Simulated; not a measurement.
# CH6BNSi, SMILES CN1B[SiH2]1: a rigid scan of one bond length

Run with an electronic-structure code, Python API.

Script `scan_ch6bnsi.py`:
```python
"""Potential curve of CH6BNSi along one bond."""

import dft as az
import numpy as np

mol = (
    az.Crystal.molecule()
    .atom("C", [0.1221, 1.2782, 0.0342])
    .atom("N", [0.6967, 0.042, 0.38])
    .atom("B", [-0.3587, -0.8668, 1.0621])
    .atom("Si", [0.3978, -1.1727, -0.8002])
    .atom("H", [-0.9781, 1.2275, -0.3557])
    .atom("H", [0.674, 1.8313, -0.7733])
    .atom("H", [0.1073, 1.9952, 0.9124])
    .atom("H", [-0.9783, -1.1171, 1.9893])
    .atom("H", [-0.7815, -0.891, -1.6811])
    .atom("H", [1.1817, -2.3776, -0.7647])
)

symbols = [site.symbol for site in mol.cartesian_sites]
start = np.array([site.position_ang for site in mol.cartesian_sites])
axis = (start[4] - start[0]) / np.linalg.norm(start[4] - start[0])
moving = [4]
lengths, energies = [1.028, 1.075, 1.122, 1.168, 1.215, 1.262, 1.309, 1.379], []
for length in lengths:
    xyz = start.copy()
    xyz[moving] += (length - np.linalg.norm(start[4] - start[0])) * axis
    point = az.Crystal.molecule()
    for symbol, place in zip(symbols, xyz):
        point = point.atom(symbol, place.tolist())
    calculation = point.calculation().basis(gaussian="6-31G*").functional("pbe")
    rep = calculation.run(threads=1, backend="cpu").report
    energies.append(rep["free_energy_ev"])
    print(f"r = {length:6.3f} A  E = {energies[-1]:.5f} eV  <S^2> = {abs(rep['mean_field']['state']['spin_squared']):.3f}")

# quartic fit about the minimum
fit = np.polynomial.Polynomial.fit(lengths, np.array(energies) - min(energies), 4).convert()
roots = [r.real for r in fit.deriv().roots() if abs(r.imag) < 1e-9 and fit.deriv(2)(r.real) > 0]
r_e = min(roots, key=lambda r: abs(r - lengths[int(np.argmin(energies))]))
print(f"minimum of the fit at {r_e:.4f} A, force constant {fit.deriv(2)(r_e):.2f} eV/A^2")
```

Running `python scan_ch6bnsi.py` prints:
```text
r =  1.028 A  E = -11166.77476 eV  <S^2> = 0.000
r =  1.075 A  E = -11166.87712 eV  <S^2> = 0.000
r =  1.122 A  E = -11166.89900 eV  <S^2> = 0.000
r =  1.168 A  E = -11166.86174 eV  <S^2> = 0.000
r =  1.215 A  E = -11166.77909 eV  <S^2> = 0.000
r =  1.262 A  E = -11166.66350 eV  <S^2> = 0.000
r =  1.309 A  E = -11166.52450 eV  <S^2> = 0.000
r =  1.379 A  E = -11166.28957 eV  <S^2> = 0.000
minimum of the fit at 1.1137 A, force constant 28.87 eV/A^2
```

Total energies depend on the basis set; only differences at equal settings carry meaning. The rest of the molecule is held rigid at a force-field or estimated start geometry, and the basis set is modest; single-reference methods fail as a bond breaks. The orbitals are restricted, so S² is zero by construction. Run time: 16 s on 1 thread of Arm Neoverse V1 (shared host), peak memory 0.18 GiB.
